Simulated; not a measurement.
# ZrSn3O8: the cell at several levels of theory, part 2 of 3

The system is ZrSn3O8 in the cubic fluorite host structure, a generated structure that needn't be the ground state.

Plane waves. Earlier steps stand in the parts before.

## (3) Relaxation with r2SCAN

It starts from the cell of step 2.

input.yaml

```yaml
crystal:
  lattice:
    - [3.6911051511, -5.1405223456, 0.0]
    - [3.6911051511, 5.1405223456, 0.0]
    - [0.0, 0.0, 3.580161392]
  atoms:
    - { symbol: Sn, position: [0.0, 0.5, 0.0] }
    - { symbol: O, position: [0.3746267071, 0.1256315774, 0.5] }
    - { symbol: O, position: [0.1256315774, 0.3746267071, 0.5] }
    - { symbol: Zr, position: [0.5, 0.5, 0.5] }
    - { symbol: O, position: [0.8742367374, 0.1257632626, 0.0] }
    - { symbol: O, position: [0.6251282828, 0.3748717172, 0.0] }
    - { symbol: Sn, position: [0.0, 0.0, 0.5] }
    - { symbol: O, position: [0.3748717172, 0.6251282828, 0.0] }
    - { symbol: O, position: [0.1257632626, 0.8742367374, 0.0] }
    - { symbol: Sn, position: [0.5, 0.0, 0.0] }
    - { symbol: O, position: [0.8743684226, 0.6253732929, 0.5] }
    - { symbol: O, position: [0.6253732929, 0.8743684226, 0.5] }
kpoints:
  mp_grid: { grid: [4, 4, 6] }
hamiltonian:
  xc: r2scan
scf:
  occupations: { method: fermi_dirac, width: 0.02 }
relax:
  f_tol: 0.005
  cell: {}
```

The log of the run:

```text
Engine: dft, x86_64-unknown-linux-gnu
Pseudopotentials: kind: paw
Pseudopotential: Sn, paw, valence charge 14, recommended cutoff 500 eV (meta_gga), Sn.paw
Pseudopotential: O, paw, valence charge 6, recommended cutoff 500 eV (meta_gga), O.paw
Pseudopotential: Zr, paw, valence charge 12, recommended cutoff 500 eV (meta_gga), Zr.paw
Functional definition: r2SCAN
  parameter k0 = 0.174
  parameter k1 = 0.065
  parameter a1 = 4.9479
  exchange = r2scan_x(k0 = k0, k1 = k1, a1 = a1)
  correlation = r2scan_c
Crystal: 12 atoms, lattice volume = 135.861 Å³
Basis set: ecut = 500 eV, 3467 PW (Γ), exchange–correlation on 192×192×108 points (64 copies of the dense FFT grid, shifted against one another)
Bands: 63, of which v1, the nominal top of the filled ones, is band 51 counted from 1 (50 counted from 0)
Symmetry: 8 space group operations
Space group: Cmmm (ITA 65), of the structure as read, at distance tolerance 5.1e-5 Å
k-points: 28 of 96
Non-local potential: Sn, projectors of the file, l = 0: 2, l = 1: 2, l = 2: 2, l = 3: 2
Non-local potential: O, projectors of the file, l = 0: 2, l = 1: 2, l = 2: 1
Non-local potential: Zr, projectors of the file, l = 0: 3, l = 1: 2, l = 2: 2, l = 3: 2
PAW form: soft (Blöchl's): semilocal exchange-correlation on the pseudo side does not see the compensation charge
PAW frozen core: Sn, regenerated for the run's functional (the file was generated under x = pbe(κ = 0.804, μ = 0.2195149727645171), c = pbe(β = 0.06672455060314922))
PAW frozen core: O, regenerated for the run's functional (the file was generated under x = pbe(κ = 0.804, μ = 0.2195149727645171), c = pbe(β = 0.06672455060314922))
PAW frozen core: Zr, regenerated for the run's functional (the file was generated under x = pbe(κ = 0.804, μ = 0.2195149727645171), c = pbe(β = 0.06672455060314922))
PAW one-centre angular grid: Sn, 590 points (default); XC on 249 of its mesh's 2787 points in the sphere
PAW one-centre angular grid: O, 302 points (default); XC on 160 Gauss nodes
PAW one-centre angular grid: Zr, 590 points (default); XC on 160 Gauss nodes
Initial density: superposition of atomic densities (neutral atoms: chi_scale 0, normalization atom), corrected by the library's trained network
Initial wavefunctions: pseudopotential atomic-orbital guess
Functional: x = r2scan, c = r2scan; τ floored in thin density (d = 2e-4 eV/Å³)
SCF iter   1: F=—  HF=-26863.624481 eV  |F-HF|=—  |Δ(HF+E_count)|=         —  Δρ=1.63e-2  dr2=4.07e-1  dr2_τ=5.70e-1  ethr=1.77e-3  ⟨swp⟩=5.8  Hψ=6624  notcnv=0  defer=2
preconditioner: auto → Resta (q_TF=auto, 2.601 Å⁻¹)  ε∞=3.8  [insulator: Δε(μ)=1.423 eV  Ē_g=18.938 eV  σ=0.020 eV  W_gap=1.00  n_scr=36 (ndim 8)  ℏωp=31.9 eV  f_vac=0.036  D(μ)=0.00/eV (n_scr^D=0)  ε∞_Penn≈3.8]
SCF iter   2: F=—  HF=-26863.835118 eV  |F-HF|=—  |Δ(HF+E_count)|=   2.11e-1  Δρ=7.58e-3  dr2=4.44e-2  dr2_τ=9.55e-3  ethr=3.99e-4  ⟨swp⟩=2.0  Hψ=2997  notcnv=0  defer=196
SCF iter   3: F=—  HF=-26863.832513 eV  |F-HF|=—  |Δ(HF+E_count)|=   2.60e-3  Δρ=3.01e-3  dr2=6.74e-3  dr2_τ=5.56e-4  ethr=4.35e-5  ⟨swp⟩=2.0  Hψ=3137  notcnv=0  defer=84
automatic band count: iteration 3 solves 59 bands in place of 63: the levels show a gap, and the empty bands left out lie too high to hold charge; the band table lists the bands solved (type scf.n_extra_bands for more)
SCF iter   4: F=—  HF=-26863.832325 eV  |F-HF|=—  |Δ(HF+E_count)|=   1.88e-4  Δρ=7.68e-4  dr2=6.32e-4  dr2_τ=1.17e-4  ethr=6.61e-6  ⟨swp⟩=2.0  Hψ=2206  notcnv=0  defer=84
SCF iter   5: F=—  HF=-26863.832443 eV  |F-HF|=—  |Δ(HF+E_count)|=   1.19e-4  Δρ=2.57e-4  dr2=6.46e-5  dr2_τ=1.37e-5  ethr=6.19e-7  ⟨swp⟩=2.0  Hψ=2428  notcnv=0  defer=84
SCF iter   6: F=—  HF=-26863.832311 eV  |F-HF|=—  |Δ(HF+E_count)|=   1.32e-4  Δρ=7.22e-5  dr2=4.54e-6  dr2_τ=6.21e-7  ethr=6.33e-8  ⟨swp⟩=2.0  Hψ=2226  notcnv=0  defer=84
SCF iter   7: F=—  HF=-26863.832314 eV  |F-HF|=—  |Δ(HF+E_count)|=   2.79e-6  Δρ=4.45e-5  dr2=2.32e-6  dr2_τ=3.08e-7  ethr=4.45e-9  ⟨swp⟩=2.0  Hψ=2995  notcnv=0  defer=84
SCF iter   8: F=-26863.832313 eV  HF=-26863.832313 eV  |F-HF|=1.85e-8  |Δ(HF+E_count)|=   3.84e-7  Δρ=6.02e-6  dr2=4.73e-8  dr2_τ=3.08e-9  ethr=9.80e-11  ⟨swp⟩=4.0  Hψ=7451  notcnv=0
SCF 1 converged in 8 iterations: F = -26863.832313 eV  dr2 = 4.73e-8
relax step   1: F+E_penalty+E_count = -26863.83231346 eV  Δ(F+E_penalty+E_count) = +0.000e0 eV  max|allowed force component| = 1.814e-1 eV/Å  Δτ_max = 0.0000 Å  P = -7.814 GPa  Ω = 135.861 Å³  (8 SCF iters, dr2 threshold 1.00e-7 eV, accepted)
Crystal: 12 atoms, lattice volume = 130.203 Å³
Basis set: ecut = 500 eV, 3323 PW (Γ), exchange–correlation on 192×192×108 points (64 copies of the dense FFT grid, shifted against one another)
Initial density: handed on by an earlier stage of this run
Initial wavefunctions: those handed on with the density
iter 1 solved again at ethr=5.67e-5 eV; its pass at ethr=3.10e-3 eV (dr2=5.78e-2 eV) is discarded
SCF iter   1: F=—  HF=-26863.853078 eV  |F-HF|=—  |Δ(HF+E_count)|=         —  Δρ=7.07e-3  dr2=5.59e-2  dr2_τ=1.66e-1  ethr=5.67e-5  ⟨swp⟩=3.0  Hψ=8280  notcnv=0
automatic band count: iteration 1 solves 59 bands in place of 63: the levels show a gap, and the empty bands left out lie too high to hold charge; the band table lists the bands solved (type scf.n_extra_bands for more)
preconditioner: auto → Resta (q_TF=auto, 2.620 Å⁻¹)  ε∞=4.3  [insulator: Δε(μ)=1.647 eV  Ē_g=18.040 eV  σ=0.020 eV  W_gap=1.00  n_scr=36 (ndim 8)  ℏωp=32.5 eV  f_vac=0.030  D(μ)=0.00/eV (n_scr^D=0)  ε∞_Penn≈4.3]
SCF iter   2: F=—  HF=-26863.966375 eV  |F-HF|=—  |Δ(HF+E_count)|=   1.13e-1  Δρ=3.02e-3  dr2=1.29e-2  dr2_τ=6.29e-4  ethr=5.48e-5  ⟨swp⟩=3.0  Hψ=3160  notcnv=0
SCF iter   3: F=—  HF=-26863.965066 eV  |F-HF|=—  |Δ(HF+E_count)|=   1.31e-3  Δρ=9.95e-4  dr2=9.84e-4  dr2_τ=1.14e-4  ethr=1.27e-5  ⟨swp⟩=2.4  Hψ=2580  notcnv=0
SCF iter   4: F=—  HF=-26863.965112 eV  |F-HF|=—  |Δ(HF+E_count)|=   4.55e-5  Δρ=6.14e-4  dr2=4.89e-4  dr2_τ=5.07e-5  ethr=9.65e-7  ⟨swp⟩=2.0  Hψ=2591  notcnv=0
SCF iter   5: F=—  HF=-26863.965022 eV  |F-HF|=—  |Δ(HF+E_count)|=   8.99e-5  Δρ=1.91e-4  dr2=5.06e-5  dr2_τ=5.88e-6  ethr=4.79e-7  ⟨swp⟩=2.0  Hψ=2525  notcnv=0
SCF iter   6: F=—  HF=-26863.965022 eV  |F-HF|=—  |Δ(HF+E_count)|=   3.15e-7  Δρ=1.07e-4  dr2=1.32e-5  dr2_τ=1.26e-6  ethr=4.96e-8  ⟨swp⟩=2.0  Hψ=2508  notcnv=0
SCF iter   7: F=-26863.965020 eV  HF=-26863.965020 eV  |F-HF|=1.85e-8  |Δ(HF+E_count)|=   2.01e-6  Δρ=2.82e-5  dr2=8.31e-7  dr2_τ=4.99e-8  ethr=1.18e-9  ⟨swp⟩=4.0  Hψ=6738  notcnv=0
SCF 2 converged in 7 iterations: F = -26863.965020 eV  dr2 = 8.31e-7
relax step   2: F+E_penalty+E_count = -26863.96502015 eV  Δ(F+E_penalty+E_count) = -1.327e-1 eV  max|allowed force component| = 4.016e-2 eV/Å  Δτ_max = 0.0149 Å  P = +1.261 GPa  Ω = 130.203 Å³  energy of the carried Pulay correction = +3.458e-3 eV  (7 SCF iters, dr2 threshold 1.20e-6 eV, accepted)
Crystal: 12 atoms, lattice volume = 130.943 Å³
Basis set: ecut = 500 eV, 3339 PW (Γ), exchange–correlation on 192×192×108 points (64 copies of the dense FFT grid, shifted against one another)
iter 1 solved again at ethr=1.29e-6 eV; its pass at ethr=3.10e-3 eV (dr2=1.32e-3 eV) is discarded
SCF iter   1: F=—  HF=-26863.964955 eV  |F-HF|=—  |Δ(HF+E_count)|=         —  Δρ=1.00e-3  dr2=1.37e-3  dr2_τ=3.75e-3  ethr=1.29e-6  ⟨swp⟩=2.0  Hψ=8134  notcnv=0
automatic band count: iteration 1 solves 59 bands in place of 63: the levels show a gap, and the empty bands left out lie too high to hold charge; the band table lists the bands solved (type scf.n_extra_bands for more)
preconditioner: auto → Resta (q_TF=auto, 2.617 Å⁻¹)  ε∞=4.3  [insulator: Δε(μ)=1.565 eV  Ē_g=17.972 eV  σ=0.020 eV  W_gap=1.00  n_scr=36 (ndim 8)  ℏωp=32.5 eV  f_vac=0.037  D(μ)=0.00/eV (n_scr^D=0)  ε∞_Penn≈4.3]
SCF iter   2: F=—  HF=-26863.967511 eV  |F-HF|=—  |Δ(HF+E_count)|=   2.56e-3  Δρ=4.38e-4  dr2=3.05e-4  dr2_τ=1.65e-5  ethr=1.29e-6  ⟨swp⟩=2.0  Hψ=2748  notcnv=0
SCF iter   3: F=—  HF=-26863.967612 eV  |F-HF|=—  |Δ(HF+E_count)|=   1.00e-4  Δρ=1.87e-4  dr2=4.10e-5  dr2_τ=6.95e-6  ethr=2.99e-7  ⟨swp⟩=2.0  Hψ=2469  notcnv=0
SCF iter   4: F=—  HF=-26863.967609 eV  |F-HF|=—  |Δ(HF+E_count)|=   2.66e-6  Δρ=7.95e-5  dr2=7.68e-6  dr2_τ=1.12e-6  ethr=4.02e-8  ⟨swp⟩=2.0  Hψ=2487  notcnv=0
SCF iter   5: F=-26863.967609 eV  HF=-26863.967609 eV  |F-HF|=1.38e-8  |Δ(HF+E_count)|=   1.27e-7  Δρ=2.51e-5  dr2=1.07e-6  dr2_τ=5.47e-8  ethr=1.18e-9  ⟨swp⟩=3.6  Hψ=6889  notcnv=0
SCF 3 converged in 5 iterations: F = -26863.967609 eV  dr2 = 1.07e-6
relax step   3: F+E_penalty+E_count = -26863.96760876 eV  Δ(F+E_penalty+E_count) = -2.589e-3 eV  max|allowed force component| = 2.295e-2 eV/Å  Δτ_max = 0.0036 Å  P = -0.075 GPa  Ω = 130.943 Å³  energy of the carried Pulay correction = +2.997e-3 eV  (5 SCF iters, dr2 threshold 1.20e-6 eV, accepted)
[... 9 lines left out ...]
relax step   4: F+E_penalty+E_count = -26863.96777495 eV  Δ(F+E_penalty+E_count) = -1.662e-4 eV  max|allowed force component| = 8.356e-3 eV/Å  Δτ_max = 0.0008 Å  P = -0.027 GPa  Ω = 130.910 Å³  energy of the carried Pulay correction = +3.018e-3 eV  (4 SCF iters, dr2 threshold 1.80e-7 eV, accepted)
[... 10 lines left out ...]
relax step   5: F+E_penalty+E_count = -26863.96808745 eV  Δ(F+E_penalty+E_count) = -3.125e-4 eV  max|allowed force component| = 6.265e-3 eV/Å  Δτ_max = 0.0004 Å  P = +0.007 GPa  Ω = 130.877 Å³  energy of the carried Pulay correction = +3.038e-3 eV  (5 SCF iters, dr2 threshold 9.90e-8 eV, accepted)
[... 10 lines left out ...]
relax step   6: F+E_penalty+E_count = -26863.96809668 eV  Δ(F+E_penalty+E_count) = -9.235e-6 eV  max|allowed force component| = 2.482e-3 eV/Å  Δτ_max = 0.0006 Å  P = -0.001 GPa  Ω = 130.880 Å³  energy of the carried Pulay correction = +3.037e-3 eV  (6 SCF iters, dr2 threshold 2.45e-9 eV, accepted)
Initial wavefunctions: pseudopotential atomic-orbital guess (no wavefunctions were taken with the density)
iter 1 solved again at ethr=3.79e-8 eV; its pass at ethr=3.10e-3 eV (dr2=3.86e-5 eV) is discarded
SCF iter   1: F=—  HF=-26863.964532 eV  |F-HF|=—  |Δ(HF+E_count)|=         —  Δρ=1.32e-4  dr2=2.16e-6  dr2_τ=1.12e-5  ethr=3.79e-8  ⟨swp⟩=4.0  Hψ=11885  notcnv=0
preconditioner: auto → Resta (q_TF=auto, 2.617 Å⁻¹)  ε∞=3.9  [insulator: Δε(μ)=1.573 eV  Ē_g=19.110 eV  σ=0.020 eV  W_gap=1.00  n_scr=36 (ndim 8)  ℏωp=32.5 eV  f_vac=0.035  D(μ)=0.00/eV (n_scr^D=0)  ε∞_Penn≈3.9]
SCF iter   2: F=—  HF=-26863.964777 eV  |F-HF|=—  |Δ(HF+E_count)|=   2.45e-4  Δρ=6.88e-5  dr2=6.16e-7  dr2_τ=7.53e-7  ethr=2.12e-9  ⟨swp⟩=2.1  Hψ=2517  notcnv=0
SCF iter   3: F=—  HF=-26863.964779 eV  |F-HF|=—  |Δ(HF+E_count)|=   1.15e-6  Δρ=9.56e-6  dr2=7.57e-8  dr2_τ=1.96e-8  ethr=6.03e-10  ⟨swp⟩=2.0  Hψ=3181  notcnv=0
SCF iter   4: F=—  HF=-26863.964778 eV  |F-HF|=—  |Δ(HF+E_count)|=   1.44e-8  Δρ=1.59e-6  dr2=2.15e-9  dr2_τ=3.88e-10  ethr=7.42e-11  ⟨swp⟩=2.0  Hψ=2537  notcnv=0
SCF iter   5: F=—  HF=-26863.964778 eV  |F-HF|=—  |Δ(HF+E_count)|=  4.69e-10  Δρ=5.07e-7  dr2=1.85e-10  dr2_τ=4.25e-11  ethr=2.10e-12  ⟨swp⟩=2.2  Hψ=3180  notcnv=0
SCF iter   6: F=-26863.964778 eV  HF=-26863.964778 eV  |F-HF|=2.91e-11  |Δ(HF+E_count)|=  1.13e-10  Δρ=1.85e-7  dr2=3.66e-11  dr2_τ=7.25e-12  ethr=1.00e-12  ⟨swp⟩=5.1  Hψ=6666  notcnv=0
SCF 7 converged in 6 iterations: F = -26863.964778 eV  dr2 = 3.66e-11
relax step   7: F+E_penalty+E_count = -26863.96477850 eV  Δ(F+E_penalty+E_count) = +3.318e-3 eV  max|allowed force component| = 2.508e-3 eV/Å  Δτ_max = 0.0000 Å  P = +0.016 GPa  Ω = 130.880 Å³  stress off target by 2.13e-2 GPa  SCF on the basis re-selected at this cell (its energy is not comparable with the rows above)  (6 SCF iters)
basis re-selected at this cell: Δ(F+E_penalty+E_count) = +3.318e-3 eV, ΔP = +0.017 GPa vs the last step (what re-selecting the basis moved, of the pressure what is left beyond the Pulay correction that the steps carried, after the strain that the cell walked since its last selection, with what the two solves' SCF thresholds leave and, on support functions, any second-order correction that the steps lacked; it is no measure of the basis error at this ecutwfc). This SCF's stress stands 2.13e-2 GPa from its target on what of the cell is left free (relax.cell.stress_tol is 5.00e-2 GPa) and its largest allowed force component is 2.51e-3 eV/Å (relax.f_tol is 5.00e-3 eV/Å): within both
SCF converged after 6 iterations
Free energy (F): -26863.964778 eV
Harris-Foulkes:  -26863.964778 eV  (|F-HF|=2.91e-11)
Internal energy: -26863.964778 eV  (E = F + TS)
E sigma→0 (E₀):  -26863.964778 eV
Fermi energy:    12.304332 eV
--- Per-component energies (eV) ---
  E_band       = -164.658364
  E_kinetic    = 2322.995340
  E_local      = -4730.974771  (includes V_loc(G=0)·N_el)
  E_nonlocal   = 366.137074
  E_hartree    = 2341.390875
  E_xc         = -1861.202442
  E_vxc        = -1362.278831  (∫ρ·V_xc dr)
  E_paw        = -16767.486264  (= ΣΔE_a)
  E_vpaw       = -1527.328685  (= ΣTr[D̂ρ^β])
  E_aug_tail   = 0.008372  (compensation charges beyond the density's cutoff)
  E_vtau       = 84.001303  (kinetic-family band-sum trace: ∫τ·v_τ [+ j·A + Jᵃ·Aᵃ] dr)
  E_ewald      = -8536.618653
  E_core_change = 1.785691  (= ΣΔE_core)
  E_smearing   = -0.000000  (= −TS)
  E_closure    = -0.000000  (closes the sum)
  Σ components = -26863.964778   (vs F -26863.964778, Δ=0.00e0)
--- Forces (eV/Å), atoms counted from 1 ---
  atom   1  Sn     0.00000000    -0.00000000     0.00000000
  atom   2  O      0.00168342    -0.00102165    -0.00000000
  atom   3  O      0.00168342     0.00102165    -0.00000000
  atom   4  Zr    -0.00000000     0.00000000     0.00000000
  atom   5  O     -0.00000000    -0.00250803    -0.00000000
  atom   6  O      0.00000000    -0.00037062    -0.00000000
  atom   7  Sn    -0.00000000    -0.00000000     0.00000000
  atom   8  O     -0.00000000     0.00037062     0.00000000
  atom   9  O      0.00000000     0.00250803     0.00000000
  atom  10  Sn    -0.00000000    -0.00000000     0.00000000
  atom  11  O     -0.00168342    -0.00102165     0.00000000
  atom  12  O     -0.00168342     0.00102165     0.00000000
  max |Σ_I F_I| component: 4.34e-19 eV/Å
--- Stress (GPa, compression-positive) ---
        0.019798       0.000000       0.000000
        0.000000       0.008091      -0.000000
        0.000000      -0.000000       0.021269
  P = ⅓ Tr σ = 0.0164 GPa (0.164 kbar)
--- Band table (eV; the first three rows and the last of 28) ---
  k-point 0: bands = ["-38.1492", "-15.6424", "-15.5814", "-15.3685", "-10.2892", "-10.0951", "-10.0845", "-9.6537", "-9.6526", "-9.6304", "-9.6293", "-9.5965", "-9.5943", "-9.5714", "-9.5245", "-9.5088", "-9.4808", "-9.4801", "-9.4553", "-8.8372", "-7.2194", "-6.5798", "-6.5283", "-6.5265", "-6.2160", "-5.2787", "-5.2741", "3.5184", "5.6641", "6.2032", "6.3267", "7.1947", "7.3479", "7.5027", "7.5871", "7.6234", "7.8242", "8.0676", "8.5494", "8.6748", "8.8854", "8.9179", "8.9797", "9.0788", "9.1729", "10.4017", "10.4451", "10.5007", "11.0999", "11.1256", "11.4007", "13.0890", "14.8997", "16.2414", "16.9994", "17.3558", "19.2877", "19.4213", "19.4361", "19.7456", "20.0987", "20.1497", "20.3705"]
  k-point 1: bands = ["-38.1443", "-15.6078", "-15.5760", "-15.4982", "-10.2164", "-10.0353", "-10.0160", "-9.7550", "-9.7433", "-9.6777", "-9.6367", "-9.6110", "-9.5877", "-9.5832", "-9.5469", "-9.5319", "-9.5167", "-9.4789", "-9.4739", "-8.6428", "-6.9043", "-6.5666", "-6.5397", "-6.3588", "-6.0755", "-5.5259", "-5.2764", "3.5898", "4.8919", "6.1073", "6.4118", "6.6842", "6.7351", "6.9900", "7.5387", "7.5537", "7.7157", "8.1966", "8.2985", "8.4932", "8.5718", "9.5489", "9.6700", "9.9305", "9.9863", "10.0527", "10.1958", "10.3596", "10.8195", "10.8561", "11.3660", "14.0338", "15.3251", "16.1201", "16.9111", "17.4879", "18.8364", "19.1824", "19.2689", "20.0072", "20.1307", "20.1970", "20.7399"]
  k-point 2: bands = ["-38.1346", "-15.7415", "-15.5651", "-15.5367", "-10.0592", "-9.9494", "-9.9474", "-9.9378", "-9.9159", "-9.8563", "-9.6183", "-9.6142", "-9.5739", "-9.5603", "-9.5543", "-9.5461", "-9.5353", "-9.4987", "-9.4680", "-8.0614", "-6.7445", "-6.5670", "-6.2286", "-6.2212", "-5.9386", "-5.7857", "-5.2956", "3.7983", "3.8015", "5.4392", "5.5186", "6.0917", "6.4452", "6.9957", "7.4576", "7.6953", "7.6954", "8.2778", "8.3583", "8.5112", "8.6082", "8.8629", "9.5456", "9.6365", "10.1746", "10.5959", "10.6856", "10.8681", "10.9170", "11.0726", "11.2592", "15.4967", "15.8819", "15.9075", "16.7324", "17.4478", "18.1395", "18.6352", "18.9412", "20.1968", "20.7489", "21.3135", "21.7805"]
  k-point 27: bands = ["-38.1297", "-15.8508", "-15.5591", "-15.4998", "-10.3090", "-10.2249", "-10.1938", "-9.9334", "-9.6337", "-9.6020", "-9.5969", "-9.5787", "-9.5603", "-9.5399", "-9.5263", "-9.4945", "-9.4831", "-9.4723", "-9.4326", "-7.2479", "-7.0064", "-6.8093", "-6.6295", "-6.2178", "-6.0563", "-5.3022", "-5.2536", "2.9662", "3.9746", "5.5554", "5.8779", "6.2509", "6.3251", "6.6092", "7.6688", "7.6827", "7.8263", "8.0338", "8.2992", "8.3900", "8.7767", "8.8823", "8.9807", "9.0749", "9.1600", "10.8082", "10.9958", "11.1122", "11.3071", "11.3944", "11.4064", "13.8164", "15.5062", "17.0532", "17.1851", "18.1963", "18.7685", "18.9619", "19.3200", "19.9527", "20.2221", "20.3213", "20.7415"]
--- Relaxed structure (6 steps of the walk, 6 accepted, 1 SCFs on fresh bases) ---
  F+E_penalty+E_count = -26863.96477850 eV   max|allowed force component| = 2.508e-3 eV/Å   (the final SCF, on the basis selected at the relaxed cell)
  cell:  # Å, volume = 130.8797 Å³
    - [3.6304674258075136, -5.077208347030905, 5.079848516446379e-18]
    - [3.6304674258075136, 5.077208347030905, 5.079848516446381e-18]
    - [4.9271632184116806e-18, 4.107590096702043e-34, 3.5502166439698977]
  atoms:
    - { symbol: Sn, position: [-5.551115123125783e-17, 0.49999999999999994, 0.0] }
    - { symbol: O, position: [0.37370371021702675, 0.12365716317029252, 0.49999999999999994] }
    - { symbol: O, position: [0.12365716317029252, 0.37370371021702675, 0.49999999999999994] }
    - { symbol: Zr, position: [0.4999999999999999, 0.4999999999999999, 0.49999999999999994] }
    - { symbol: O, position: [0.8746879343562066, 0.1253120656437931, -1.925929944387236e-34] }
    - { symbol: O, position: [0.6264211578444423, 0.3735788421555576, 0.0] }
    - { symbol: Sn, position: [-2.1970087611280177e-21, 2.1970087611280177e-21, 0.49999999999999994] }
    - { symbol: O, position: [0.3735788421555576, 0.6264211578444423, 0.0] }
    - { symbol: O, position: [0.1253120656437931, 0.8746879343562066, 1.925929944387236e-34] }
    - { symbol: Sn, position: [0.49999999999999994, -5.551115123125783e-17, 0.0] }
    - { symbol: O, position: [0.8763428368297075, 0.6262962897829731, 0.49999999999999994] }
    - { symbol: O, position: [0.6262962897829731, 0.8763428368297075, 0.49999999999999994] }
```

Run time: 7 s. Hardware: 1 × NVIDIA H100 80GB HBM3 with 2 threads of AMD EPYC 7R13 (Zen 3), shared host; peak host memory 1.3 GiB.

Step by step:

```
step  energy change (meV/atom)  largest force (eV/Å)  pressure (GPa)  volume (Å³/atom)
   1                       0.0                0.1814           -7.81            11.322
   2                     -11.1                0.0402            1.26            10.850
   3                     -11.3                0.0230           -0.07            10.912
   4                     -11.3                0.0084           -0.03            10.909
   5                     -11.3                0.0063            0.01            10.906
   6                     -11.3                0.0025            0.00            10.907
   7                     -11.0                0.0025            0.02            10.907
```

Step 7 solves the same cell on a plane-wave basis chosen anew, so the energy can jump there without a move.

The table lists every geometry solved, with passes on a fresh basis, whose energies don't compare exactly with the rows above.

|  | before | after | change |
| --- | --- | --- | --- |
| a (Å) | 7.382 | 7.261 | -1.64 % |
| b (Å) | 10.281 | 10.154 | -1.23 % |
| c (Å) | 3.580 | 3.550 | -0.84 % |
| volume (Å³/atom) | 11.322 | 10.907 | -3.67 % |
| shortest distance (Å) | 2.204 | 2.182 | -1.01 % |
| space group | Cmmm | Cmmm | same |

(Part 2 of 3 ends here.)
